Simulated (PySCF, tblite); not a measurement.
# C₃H₆O₄S: Lewis adducts, NMR shifts

Aim: compute the Lewis adducts, NMR shifts of C₃H₆O₄S (`CS(=O)(=O)CC(=O)O`).

Programs: tblite 0.8.0 and PySCF 2.14.0, with routines of our own; each step states its level. All values are computed. Atoms count from 0.

### 1 The system as given

14 atoms, charge 0, multiplicity 1; geometry from: start built from the parent or by distance geometry.

### 2 Relaxing the molecule with GFN2-xTB

Job settings and geometry (Å):

```
{"job": {"kind": "relax", "xc": "GFN2-xTB", "basis": "xTB"}, "charge": 0, "multiplicity": 1}
C     -1.198300     1.012600     1.026900
S     -1.237300    -0.345800    -0.124200
O     -1.529200     0.133400    -1.423000
O     -2.059300    -1.368500     0.483000
C      0.416200    -0.999100    -0.106900
C      1.382700     0.013500    -0.610800
O      1.385600     1.221900    -0.408900
O      2.443600    -0.539900    -1.249500
H     -0.728100     1.875000     0.568800
H     -2.262500     1.264300     1.269400
H     -0.703600     0.714900     1.938000
H      0.677500    -1.326900     0.889900
H      0.395200    -1.856500    -0.773700
H      3.016100     0.200200    -1.523400
```

Command:

```sh
OMP_NUM_THREADS=1 python redox_run.py task.json out
```

This one command runs all jobs of the session in turn.

The program printed:

```text
step      E/eV     max force
  0    -788.24667    2.132
  1    -788.32587    2.185
  2    -788.37881    0.521
  3    -788.39197    0.526
  4    -788.40526    0.316
  5    -788.41363    0.216
  6    -788.41901    0.212
  7    -788.42265    0.128
  8    -788.42472    0.099
  9    -788.42592    0.085
 10    -788.42664    0.088
 11    -788.42729    0.060
 12    -788.42791    0.065
 13    -788.42851    0.061
 14    -788.42912    0.075
 15    -788.42982    0.081
 16    -788.43067    0.089
 17    -788.43175    0.083
 18    -788.43319    0.126
 19    -788.43525    0.185
 20    -788.43814    0.203
 21    -788.44172    0.230
 22    -788.44581    0.236
 23    -788.45028    0.191
 24    -788.45550    0.246
 25    -788.46177    0.312
 26    -788.46714    0.362
 27    -788.45466    1.012
 28    -788.47258    0.214
 29    -788.47414    0.111
 30    -788.47707    0.140
 31    -788.48087    0.252
 32    -788.48526    0.235
 33    -788.48864    0.180
 34    -788.49066    0.106
 35    -788.49185    0.099
 36    -788.49297    0.143
 37    -788.49444    0.219
 38    -788.49640    0.150
 39    -788.49779    0.115
 40    -788.49965    0.097
 41    -788.50106    0.144
 42    -788.50199    0.106
 43    -788.50286    0.164
 44    -788.50364    0.090
 45    -788.50513    0.098
 46    -788.50610    0.087
 47    -788.50769    0.071
 48    -788.50871    0.088
 49    -788.50944    0.108
 50    -788.51002    0.091
 51    -788.51065    0.104
 52    -788.51142    0.104
 53    -788.51223    0.088
 54    -788.51288    0.076
 55    -788.51330    0.046
 56    -788.51358    0.043
 57    -788.51385    0.051
 58    -788.51409    0.043
 59    -788.51431    0.033
 60    -788.51452    0.032
 61    -788.51473    0.056
 62    -788.51497    0.069
 63    -788.51529    0.060
 64    -788.51571    0.063
 65    -788.51618    0.060
 66    -788.51665    0.062
 67    -788.51710    0.069
 68    -788.51761    0.055
 69    -788.51813    0.064
 70    -788.51856    0.060
 71    -788.51885    0.078
 72    -788.51912    0.048
 73    -788.51933    0.053
 74    -788.51962    0.057
 75    -788.51979    0.038
 76    -788.51989    0.029
 77    -788.51997    0.027
 78    -788.52008    0.033
 79    -788.52025    0.053
 80    -788.52047    0.058
 81    -788.52065    0.030
 82    -788.52075    0.021
 83    -788.52079    0.022
 84    -788.52083    0.028
 85    -788.52090    0.028
 86    -788.52098    0.026
 87    -788.52104    0.021
 88    -788.52106    0.016
 89    -788.52109    0.012
 90    -788.52111    0.012
 91    -788.52113    0.009
```

The steps of the relaxation: (not every step is listed)

| step | energy from step 0 (eV) | largest force (eV/Å) |
| --- | --- | --- |
| 0 | 0.0000 | 2.1321 |
| 1 | -0.0792 | 2.1850 |
| 2 | -0.1321 | 0.5210 |
| 3 | -0.1453 | 0.5263 |
| 4 | -0.1586 | 0.3161 |
| 5 | -0.1670 | 0.2163 |
| 6 | -0.1723 | 0.2117 |
| 7 | -0.1760 | 0.1283 |
| 8 | -0.1780 | 0.0989 |
| 15 | -0.1831 | 0.0806 |
| 22 | -0.1991 | 0.2363 |
| 29 | -0.2275 | 0.1113 |
| 36 | -0.2463 | 0.1432 |
| 43 | -0.2562 | 0.1638 |
| 50 | -0.2634 | 0.0912 |
| 57 | -0.2672 | 0.0513 |
| 64 | -0.2690 | 0.0632 |
| 71 | -0.2722 | 0.0784 |
| 78 | -0.2734 | 0.0331 |
| 85 | -0.2742 | 0.0279 |
| 86 | -0.2743 | 0.0260 |
| 87 | -0.2744 | 0.0214 |
| 88 | -0.2744 | 0.0159 |
| 89 | -0.2744 | 0.0117 |
| 90 | -0.2744 | 0.0115 |
| 91 | -0.2745 | 0.0091 |

Close pairs (by a distance rule), those that changed most:

| bond | before (Å) | after (Å) | change (Å) |
| --- | --- | --- | --- |
| S1–C4 | 1.778 | 1.848 | +0.070 |
| C0–H9 | 1.120 | 1.083 | -0.037 |
| C5–O7 | 1.356 | 1.326 | -0.030 |
| C0–S1 | 1.781 | 1.806 | +0.025 |
| C5–O6 | 1.225 | 1.204 | -0.021 |
| S1–O2 | 1.415 | 1.432 | +0.018 |
| S1–O3 | 1.446 | 1.434 | -0.012 |
| C4–C5 | 1.488 | 1.492 | +0.004 |

The next job starts from the end point, and lists it.

### 3 Infrared spectrum with GFN2-xTB

Job settings and geometry (Å):

```
{"job": {"kind": "ir", "xc": "GFN2-xTB", "basis": "xTB"}, "charge": 0, "multiplicity": 1}
C     -1.250354     0.986527     1.041359
S     -1.124480    -0.360046    -0.155197
O     -1.172666     0.171510    -1.484520
O     -2.056760    -1.392815     0.192847
C      0.577428    -1.024146     0.122208
C      1.458869    -0.000169    -0.510195
O      1.658361     1.093296    -0.046198
O      1.954011    -0.405248    -1.672198
H     -0.354359     1.588673     0.956052
H     -2.127520     1.567434     0.785238
H     -1.352652     0.549947     2.025703
H      0.716376    -1.100903     1.194413
H      0.642703    -1.987178    -0.372439
H      2.429690     0.312173    -2.121405
```

The program printed:

```text
mode    cm-1     km/mol
  1      67.6      7.04
  2      71.5      9.32
  3     128.4      3.18
  4     162.7      0.10
  5     222.3      2.08
  6     259.6      1.68
  7     308.9      6.65
  8     387.7     13.73
  9     402.8     67.90
 10     459.0     50.72
 11     547.8    154.21
 12     591.6     87.93
 13     651.3     31.98
 14     694.4     46.37
 15     747.2    150.71
 16     811.2    154.92
 17     871.9     12.77
 18     881.2     34.82
 19     929.6     16.27
 20    1001.1     49.68
 21    1096.8     20.02
 22    1128.9    365.76
 23    1157.8    266.19
 24    1258.4     63.37
 25    1270.0     48.60
 26    1278.2    677.09
 27    1389.6     53.96
 28    1413.6      7.63
 29    1423.3     14.67
 30    1773.7    455.98
 31    3042.2      1.78
 32    3060.6      0.59
 33    3063.2      2.25
 34    3081.4      1.34
 35    3091.4      1.36
 36    3437.3     52.85
ZPE 252.200  H(298)-E 278.635  G(298)-E 163.715 kJ/mol  S 385.44 J/(mol K)
```

Which atoms move in the most intense modes:

| cm⁻¹ | km/mol | atoms |
| --- | --- | --- |
| 548 | 154.2 | C5 24 %, H13 22 %, O6 15 %, S1 12 % |
| 592 | 87.9 | H13 29 %, O6 22 %, O7 13 %, C4 12 % |
| 747 | 150.7 | C5 33 %, C4 21 %, H11 13 %, S1 11 % |
| 811 | 154.9 | H12 20 %, H9 19 %, S1 16 %, C4 16 % |
| 1129 | 365.8 | O2 30 %, O3 26 %, S1 21 % |
| 1158 | 266.2 | H13 46 %, O7 25 %, O6 10 % |
| 1278 | 677.1 | S1 32 %, O2 23 %, C5 16 %, O3 15 % |
| 1774 | 456.0 | C5 63 %, O6 34 % |

### 4 Optimising the geometry at PBE0-D3(BJ)/ma-def2-SVP

The job, as its differences from that of step 3:

```diff
@@ -1,2 +1,2 @@
-{"job": {"kind": "ir", "xc": "GFN2-xTB", "basis": "xTB"}, "charge": 0, "multiplicity": 1}
+{"job": {"xc": "PBE0", "basis": "ma-def2-SVP", "d3": "d3bj", "grid": 1, "kind": "geom"}, "charge": 0, "multiplicity": 1}
 C     -1.250354     0.986527     1.041359
```

The program printed:

```text
step   0  E = -815.97437306  max force = 0.035166
step   1  E = -815.98037983  max force = 0.004967
step   2  E = -815.98094012  max force = 0.001662
step   3  E = -815.98106557  max force = 0.000965
step   4  E = -815.98112038  max force = 0.001447
step   5  E = -815.98114397  max force = 0.000458
step   6  E = -815.98115542  max force = 0.000399
optimisation converged
```

Run time: 90 s. Hardware: 1 thread of Arm Neoverse V1, shared host; peak memory 0.71 GiB.

Along the way:

| step | energy from step 0 (eV) | largest force component (eV/Å) |
| --- | --- | --- |
| 0 | 0.0000 | 1.8083 |
| 1 | -0.1635 | 0.2554 |
| 2 | -0.1787 | 0.0855 |
| 3 | -0.1821 | 0.0496 |
| 4 | -0.1836 | 0.0744 |
| 5 | -0.1842 | 0.0236 |
| 6 | -0.1846 | 0.0205 |

Close pairs (by a distance rule), those that changed most:

| bond | before (Å) | after (Å) | change (Å) |
| --- | --- | --- | --- |
| S1–C4 | 1.848 | 1.812 | -0.035 |
| S1–O2 | 1.432 | 1.463 | +0.031 |
| S1–O3 | 1.434 | 1.463 | +0.029 |
| C0–S1 | 1.806 | 1.778 | -0.028 |
| C0–H9 | 1.083 | 1.099 | +0.016 |
| C0–H10 | 1.082 | 1.097 | +0.016 |
| C4–H11 | 1.084 | 1.099 | +0.015 |
| C0–H8 | 1.083 | 1.097 | +0.014 |

The end geometry stands in the next job.

| at the end point | value |
| --- | --- |
| point group (found at 0.08 Å tolerance) | C1 |
| rotational constants (GHz, main isotopes) | 3.177, 1.245, 1.127 |
| dipole moment (D) | 3.76 |

### 5 Single point (C3H6O4S): wB97X-D3(BJ)/ma-def2-SVP

Geometry: PBE0-D3(BJ)/ma-def2-SVP.

Job settings and geometry (Å):

```
{"job": {"kind": "sp", "xc": "wB97X", "basis": "ma-def2-SVP", "d3": "d3bj", "grid": 2}, "charge": 0, "multiplicity": 1}
C     -1.209804     1.135610     0.962204
S     -1.207351    -0.236129    -0.168992
O     -1.244917     0.284747    -1.535781
O     -2.196094    -1.215546     0.282074
C      0.411436    -1.019400     0.056571
C      1.523606    -0.147778    -0.461762
O      1.836165     0.905232     0.032964
O      2.115824    -0.669247    -1.531263
H     -0.360568     1.790693     0.731805
H     -2.166970     1.647154     0.791116
H     -1.157373     0.750124     1.988123
H      0.538324    -1.215744     1.130414
H      0.324704    -1.967120    -0.491457
H      2.789270    -0.040061    -1.833874
```

The program printed:

```text
coarse grid: 12952 points
cycle   1  E = -816.1306936439  dE =  2.174e+00  |g| = 1.422e+00  |ddm| = 4.568e+00
cycle   2  E = -815.8428337145  dE =  2.879e-01  |g| = 1.968e+00  |ddm| = 3.979e+00
cycle   3  E = -816.5440948453  dE = -7.013e-01  |g| = 1.205e-01  |ddm| = 2.247e+00
cycle   4  E = -816.5462189030  dE = -2.124e-03  |g| = 7.303e-02  |ddm| = 1.987e-01
cycle   5  E = -816.5471953830  dE = -9.765e-04  |g| = 1.594e-02  |ddm| = 8.760e-02
cycle   6  E = -816.5472505343  dE = -5.515e-05  |g| = 7.373e-03  |ddm| = 2.848e-02
cycle   7  E = -816.5472621226  dE = -1.159e-05  |g| = 1.657e-03  |ddm| = 1.168e-02
cycle   8  E = -816.5472632566  dE = -1.134e-06  |g| = 8.333e-04  |ddm| = 4.474e-03
final grid: 122440 points
cycle   9  E = -816.6765109609  dE = -3.070e-05  |g| = 8.489e-03  |ddm| = 5.110e-02
cycle  10  E = -816.6765068680  dE =  4.093e-06  |g| = 1.003e-02  |ddm| = 1.672e-02
cycle  11  E = -816.6765247050  dE = -1.784e-05  |g| = 8.141e-04  |ddm| = 9.495e-03
cycle  12  E = -816.6765248320  dE = -1.271e-07  |g| = 2.695e-04  |ddm| = 1.166e-03
cycle  13  E = -816.6765248467  dE = -1.470e-08  |g| = 1.197e-04  |ddm| = 4.688e-04
cycle  14  E = -816.6765248499  dE = -3.200e-09  |g| = 2.612e-05  |ddm| = 1.834e-04
converged SCF energy = -816.6765248499
```

Wall time 11 s (1 thread of Arm Neoverse V1, shared host); peak memory 0.91 GiB.

### 6 Geometry optimisation with GFN2-xTB

This step treats C₃H₇O₄S−, `CS(=O)(=O)C[C@H]([O-])O`.

Job settings and geometry (Å):

```
{"job": {"kind": "relax", "xc": "GFN2-xTB", "basis": "xTB"}, "charge": -1, "multiplicity": 1}
C     -1.193600     1.129500     0.956900
S     -1.218100    -0.227500    -0.192000
O     -1.227500     0.277100    -1.532600
O     -2.198600    -1.200900     0.261500
C      0.408200    -1.023200     0.067900
C      1.512600    -0.149500    -0.470500
O      1.836600     0.911100     0.022000
O      2.127300    -0.660200    -1.526200
H     -0.351600     1.783900     0.730600
H     -2.176300     1.644500     0.796400
H     -1.164300     0.746200     1.981300
H      0.529900    -1.222500     1.130300
H      0.313500    -1.964800    -0.474900
H      2.796700    -0.042000    -1.842800
H      2.326300    -0.628400     0.096900
```

The program printed:

```text
step      E/eV     max force
  0    -804.00230   11.171
  1    -806.36666    5.048
  2    -807.02283    2.577
  3    -807.38858    1.630
  4    -807.49731    1.399
  5    -807.61286    0.555
  6    -807.63430    0.397
  7    -807.64555    0.289
  8    -807.66522    0.460
  9    -807.68251    0.424
 10    -807.69658    0.305
 11    -807.70503    0.219
 12    -807.71210    0.226
 13    -807.71914    0.258
 14    -807.72665    0.321
 15    -807.73478    0.287
 16    -807.74477    0.310
 17    -807.75849    0.345
 18    -807.77591    0.470
 19    -807.79299    0.510
 20    -807.80546    0.539
 21    -807.79431    1.536
 22    -807.82433    0.291
 23    -807.83237    0.257
 24    -807.84884    0.610
 25    -807.85739    0.374
 26    -807.86663    0.495
 27    -807.87313    0.152
 28    -807.87669    0.220
 29    -807.88072    0.203
 30    -807.88456    0.161
 31    -807.88806    0.171
 32    -807.89298    0.117
 33    -807.89739    0.243
 34    -807.90019    0.421
 35    -807.90398    0.244
 36    -807.90773    0.151
 37    -807.91330    0.125
 38    -807.92008    0.219
 39    -807.92411    0.172
 40    -807.92638    0.129
 41    -807.92829    0.179
 42    -807.93073    0.155
 43    -807.93372    0.170
 44    -807.93670    0.173
 45    -807.93929    0.174
 46    -807.94303    0.165
 47    -807.94757    0.197
 48    -807.95284    0.161
 49    -807.95715    0.324
 50    -807.95693    0.706
 51    -807.96600    0.228
 52    -807.97244    0.255
 53    -807.98529    0.537
 54    -807.99672    0.282
 55    -808.00283    0.399
 56    -808.01022    0.223
 57    -808.01406    0.146
 58    -808.01940    0.146
 59    -808.02121    0.147
 60    -808.02324    0.133
 61    -808.02441    0.102
 62    -808.02559    0.072
 63    -808.02668    0.075
 64    -808.02795    0.079
 65    -808.02928    0.094
 66    -808.03057    0.087
 67    -808.03161    0.082
 68    -808.03231    0.067
 69    -808.03288    0.064
 70    -808.03352    0.065
 71    -808.03430    0.092
 72    -808.03509    0.083
 73    -808.03573    0.055
 74    -808.03619    0.044
 75    -808.03651    0.041
 76    -808.03674    0.033
 77    -808.03687    0.025
 78    -808.03695    0.019
 79    -808.03701    0.019
 80    -808.03707    0.021
 81    -808.03713    0.020
 82    -808.03717    0.021
 83    -808.03721    0.017
 84    -808.03725    0.021
 85    -808.03728    0.015
 86    -808.03730    0.010
 87    -808.03731    0.010
 88    -808.03732    0.010
 89    -808.03733    0.013
 90    -808.03735    0.010
 91    -808.03736    0.008
```

Relaxation path: (not every step is listed)

| step | energy from step 0 (eV) | largest force (eV/Å) |
| --- | --- | --- |
| 0 | 0.0000 | 11.1705 |
| 1 | -2.3644 | 5.0475 |
| 2 | -3.0205 | 2.5770 |
| 3 | -3.3863 | 1.6299 |
| 4 | -3.4950 | 1.3989 |
| 5 | -3.6106 | 0.5549 |
| 6 | -3.6320 | 0.3970 |
| 7 | -3.6432 | 0.2894 |
| 8 | -3.6629 | 0.4598 |
| 15 | -3.7325 | 0.2868 |
| 22 | -3.8220 | 0.2908 |
| 29 | -3.8784 | 0.2031 |
| 36 | -3.9054 | 0.1512 |
| 43 | -3.9314 | 0.1696 |
| 50 | -3.9546 | 0.7058 |
| 57 | -4.0118 | 0.1462 |
| 64 | -4.0257 | 0.0792 |
| 71 | -4.0320 | 0.0919 |
| 78 | -4.0347 | 0.0192 |
| 85 | -4.0350 | 0.0152 |
| 86 | -4.0350 | 0.0102 |
| 87 | -4.0350 | 0.0103 |
| 88 | -4.0350 | 0.0105 |
| 89 | -4.0350 | 0.0134 |
| 90 | -4.0350 | 0.0105 |
| 91 | -4.0351 | 0.0081 |

Close pairs (by a distance rule), those that changed most:

| bond | before (Å) | after (Å) | change (Å) |
| --- | --- | --- | --- |
| C5–O7 | 1.324 | 1.451 | +0.127 |
| C4–C5 | 1.508 | 1.598 | +0.090 |
| C5–O6 | 1.213 | 1.286 | +0.072 |
| C0–H9 | 1.121 | 1.081 | -0.040 |
| S1–C4 | 1.829 | 1.795 | -0.034 |
| C5–H14 | 1.102 | 1.132 | +0.031 |
| C0–S1 | 1.778 | 1.802 | +0.024 |
| C0–H8 | 1.090 | 1.110 | +0.020 |

The next job starts from the end point, and lists it.

### 7 Infrared spectrum with GFN2-xTB

Job settings and geometry (Å):

```
{"job": {"kind": "ir", "xc": "GFN2-xTB", "basis": "xTB"}, "charge": -1, "multiplicity": 1}
C     -1.021078     1.177177     0.754864
S     -1.015226    -0.315305    -0.255779
O     -1.019573     0.081518    -1.652175
O     -2.147728    -1.149745     0.132570
C      0.499771    -1.176603     0.175639
C      1.761714    -0.231482    -0.084916
O      1.727762     0.876730     0.566193
O      1.852216    -0.127667    -1.529366
H      0.065086     1.391188     0.834964
H     -1.559973     1.955113     0.232470
H     -1.469686     0.944304     1.710316
H      0.400507    -1.422125     1.228824
H      0.541014    -2.072567    -0.436913
H      1.049735     0.329222    -1.815949
H      2.656671    -0.886606     0.143954
```

The program printed:

```text
mode    cm-1     km/mol
  1      54.9      9.28
  2     149.6      9.93
  3     203.7      0.22
  4     232.6     10.45
  5     285.2     24.12
  6     302.7     13.76
  7     314.2      7.55
  8     369.0     24.45
  9     379.7     73.85
 10     416.1     84.23
 11     464.5     92.36
 12     539.5     51.00
 13     624.0      3.44
 14     685.6     16.87
 15     748.4     46.12
 16     773.6    165.16
 17     826.4     90.63
 18     854.0    136.38
 19     891.0     86.53
 20     918.4     82.55
 21    1001.3     32.55
 22    1073.5    139.07
 23    1096.7    341.47
 24    1176.2    268.18
 25    1194.6    340.24
 26    1234.4    273.83
 27    1291.8    141.13
 28    1325.1    127.98
 29    1383.0    195.25
 30    1393.0      9.29
 31    1405.4     24.06
 32    1413.5     19.72
 33    2467.5    501.16
 34    2638.0    390.37
 35    3002.2     24.86
 36    3017.0     45.22
 37    3069.3      9.24
 38    3089.2     25.08
 39    3499.1     39.93
ZPE 273.969  H(298)-E 299.863  G(298)-E 187.156 kJ/mol  S 378.02 J/(mol K)
```

The strongest bands and the atoms that carry them (share of the mass-weighted mode):

| cm⁻¹ | km/mol | atoms |
| --- | --- | --- |
| 774 | 165.2 | C5 45 %, C4 24 %, H12 12 % |
| 1097 | 341.5 | O2 18 %, H12 16 %, S1 16 %, O3 11 % |
| 1176 | 268.2 | H13 26 %, S1 13 %, C5 10 % |
| 1195 | 340.2 | S1 31 %, O2 23 %, H13 15 %, O3 13 % |
| 1234 | 273.8 | H8 33 %, C0 14 %, H10 13 %, H9 13 % |
| 1383 | 195.2 | H14 55 %, C5 16 %, H13 11 % |
| 2468 | 501.2 | H14 93 % |
| 2638 | 390.4 | H8 91 % |

### 8 Optimising the geometry at PBE0-D3(BJ)/ma-def2-SVP

This step treats C₃H₇O₄S−, `CS(=O)(=O)C[C@H]([O-])O`.

The job, as its differences from that of step 7:

```diff
@@ -1,2 +1,2 @@
-{"job": {"kind": "ir", "xc": "GFN2-xTB", "basis": "xTB"}, "charge": -1, "multiplicity": 1}
+{"job": {"xc": "PBE0", "basis": "ma-def2-SVP", "d3": "d3bj", "grid": 1, "kind": "geom"}, "charge": -1, "multiplicity": 1}
 C     -1.021078     1.177177     0.754864
```

The program printed:

```text
step   0  E = -816.60092789  max force = 0.032921
step   1  E = -816.60706367  max force = 0.007201
step   2  E = -816.60781149  max force = 0.003589
step   3  E = -816.60795418  max force = 0.000851
step   4  E = -816.60800894  max force = 0.001712
step   5  E = -816.60803338  max force = 0.001076
step   6  E = -816.60803466  max force = 0.000519
step   7  E = -816.60801412  max force = 0.000575
step   8  E = -816.60801327  max force = 0.000371
step   9  E = -816.60801589  max force = 0.000097
optimisation converged
```

Run time: 2.3 min. Hardware: 1 thread of Arm Neoverse V1, shared host; peak memory 0.75 GiB.

Along the way:

| step | energy from step 0 (eV) | largest force component (eV/Å) |
| --- | --- | --- |
| 0 | 0.0000 | 1.6929 |
| 1 | -0.1670 | 0.3703 |
| 2 | -0.1873 | 0.1846 |
| 3 | -0.1912 | 0.0438 |
| 4 | -0.1927 | 0.0880 |
| 5 | -0.1934 | 0.0553 |
| 6 | -0.1934 | 0.0267 |
| 7 | -0.1928 | 0.0296 |
| 8 | -0.1928 | 0.0191 |
| 9 | -0.1929 | 0.0050 |

Close pairs (by a distance rule), those that changed most:

| bond | before (Å) | after (Å) | change (Å) |
| --- | --- | --- | --- |
| S1–O2 | 1.452 | 1.479 | +0.028 |
| C0–S1 | 1.802 | 1.776 | -0.026 |
| S1–O3 | 1.459 | 1.482 | +0.023 |
| C0–H9 | 1.081 | 1.098 | +0.017 |
| C0–H10 | 1.081 | 1.098 | +0.017 |
| C5–O6 | 1.286 | 1.301 | +0.015 |
| C4–H11 | 1.086 | 1.101 | +0.015 |
| C4–H12 | 1.086 | 1.101 | +0.015 |

The final coordinates are the input of the step that follows.

| at the end point | value |
| --- | --- |
| point group (found at 0.08 Å tolerance) | C1 |
| rotational constants (GHz, main isotopes) | 2.967, 1.328, 1.206 |

### 9 Single point (C₃H₇O₄S−): wB97X-D3(BJ)/ma-def2-SVP

Geometry: PBE0-D3(BJ)/ma-def2-SVP.

Job settings and geometry (Å):

```
{"job": {"kind": "sp", "xc": "wB97X", "basis": "ma-def2-SVP", "d3": "d3bj", "grid": 2}, "charge": -1, "multiplicity": 1}
C     -0.916491     1.144603     0.987517
S     -1.084076    -0.247600    -0.102405
O     -1.178541     0.273924    -1.483503
O     -2.190714    -1.111296     0.372715
C      0.461337    -1.112959     0.088533
C      1.743448    -0.278536    -0.331235
O      1.826447     0.887445     0.240328
O      1.765296    -0.270266    -1.781830
H      0.134577     1.481458     0.804815
H     -1.691217     1.864992     0.693082
H     -1.059486     0.799494     2.019757
H      0.509685    -1.387517     1.154029
H      0.339461    -2.021082    -0.521636
H      1.067284     0.349768    -2.034875
H      2.586551    -0.996314    -0.103507
```

The program printed:

```text
coarse grid: 13568 points
cycle   1  E = -816.7464773096  dE =  1.804e+00  |g| = 1.465e+00  |ddm| = 4.407e+00
cycle   2  E = -816.5045465827  dE =  2.419e-01  |g| = 1.916e+00  |ddm| = 5.623e+00
cycle   3  E = -817.1783032805  dE = -6.738e-01  |g| = 1.181e-01  |ddm| = 3.719e+00
cycle   4  E = -817.1805700388  dE = -2.267e-03  |g| = 6.604e-02  |ddm| = 2.245e-01
cycle   5  E = -817.1814238392  dE = -8.538e-04  |g| = 1.385e-02  |ddm| = 9.371e-02
cycle   6  E = -817.1814646585  dE = -4.082e-05  |g| = 4.680e-03  |ddm| = 3.223e-02
cycle   7  E = -817.1814705364  dE = -5.878e-06  |g| = 1.366e-03  |ddm| = 1.253e-02
final grid: 127808 points
cycle   8  E = -817.3117645110  dE = -3.376e-05  |g| = 8.991e-03  |ddm| = 5.479e-02
cycle   9  E = -817.3117602841  dE =  4.227e-06  |g| = 1.055e-02  |ddm| = 1.856e-02
cycle  10  E = -817.3117802302  dE = -1.995e-05  |g| = 6.628e-04  |ddm| = 1.073e-02
cycle  11  E = -817.3117803232  dE = -9.307e-08  |g| = 2.839e-04  |ddm| = 1.255e-03
cycle  12  E = -817.3117803436  dE = -2.032e-08  |g| = 1.053e-04  |ddm| = 7.766e-04
cycle  13  E = -817.3117803462  dE = -2.596e-09  |g| = 2.162e-05  |ddm| = 2.346e-04
converged SCF energy = -817.3117803462
```

Wall time 12 s (1 thread of Arm Neoverse V1, shared host); peak memory 0.92 GiB.

[end of part 1 of 3]
